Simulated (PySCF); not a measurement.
# CH3N2Nd (Nd(amd)2+): the cost of one run

Computed with PySCF 2.14.0. Level: TPSS, Nd lcecp-1-SVP with ECP49, N def2-SVP, C def2-SVP, H def2-SVP; scalar-relativistic core potentials, no spin–orbit coupling.

4 further runs of the same task are left out: 2 for a known fault of the program, 1 that didn't finish, 1 set aside as unsound or not needed.

### Step 1. Starting geometry

7 atoms, charge 2, spin multiplicity 1.

Bond lengths: Nd1–N2 2.582 Å, Nd1–N3 2.582 Å, Nd1–C4 3.000 Å, N2–C4 1.323 Å, N2–H6 1.016 Å, N3–C4 1.323 Å, N3–H7 1.016 Å, C4–H5 1.100 Å. Angles: N2–Nd1–N3 52.1°, N2–Nd1–C4 26.1°, N3–Nd1–C4 26.1°, Nd1–N2–C4 94.9°, Nd1–N2–H6 145.5°, C4–N2–H6 119.6°, Nd1–N3–C4 94.9°, Nd1–N3–H7 145.5°, C4–N3–H7 119.6°, Nd1–C4–N2 59.1°, Nd1–C4–N3 59.1°, Nd1–C4–H5 180.0°, N2–C4–N3 118.1°, N2–C4–H5 120.9°, N3–C4–H5 120.9°.

Coordinates:

```xyz
7
CH3N2Nd
Nd    0.00000    0.00000    0.00000
N     1.13500    0.00000    2.31970
N    -1.13500    0.00000    2.31970
C     0.00000    0.00000    2.99970
H     0.00000    0.00000    4.09970
H     2.02000    0.00000    2.81970
H    -2.02000    0.00000    2.81970
```

Formal oxidation states: Nd +3. Ligands: amd is formamidinate. Each metal's 3 4f electrons lie in its core potential, so multiplicities, spins and levels count the valence alone.

### Step 2. SCF at the start, singlet

The input, run.py (the lines that set the calculation):

```python
mol = gto.M(atom='''
Nd     0.00000     0.00000     0.00000
N      1.13500     0.00000     2.31970
N     -1.13500     0.00000     2.31970
C      0.00000     0.00000     2.99970
H      0.00000     0.00000     4.09970
H      2.02000     0.00000     2.81970
H     -2.02000     0.00000     2.81970''',
    basis={'Nd': 'lcecp-1-SVP', 'N': 'def2-SVP', 'C': 'def2-SVP', 'H': 'def2-SVP'},
    ecp={'Nd': 'lcecp-1-SVP'},
    charge=2, spin=0)
mf = dft.RKS(mol, xc='TPSS')
mf.grids.atom_grid = (50, 194)  # f atoms: unpruned, at least (60, 302)
mf = mf.density_fit()  # fitting sets: Nd AutoAux, N def2-universal-JKFIT, C def2-universal-JKFIT, H def2-universal-JKFIT
mf.conv_tol = 1e-08; mf.max_cycle = 55
mf.kernel(dm0)  # dm0: free metal ions and neutral atoms
```

The run is started by

```sh
$ OMP_NUM_THREADS=2 python run.py
```

**Question.** How long does this run take on 2 threads of Arm Neoverse V1, shared host, and how much memory does it need?

About 5.2 s, with a peak of 0.58 GiB.
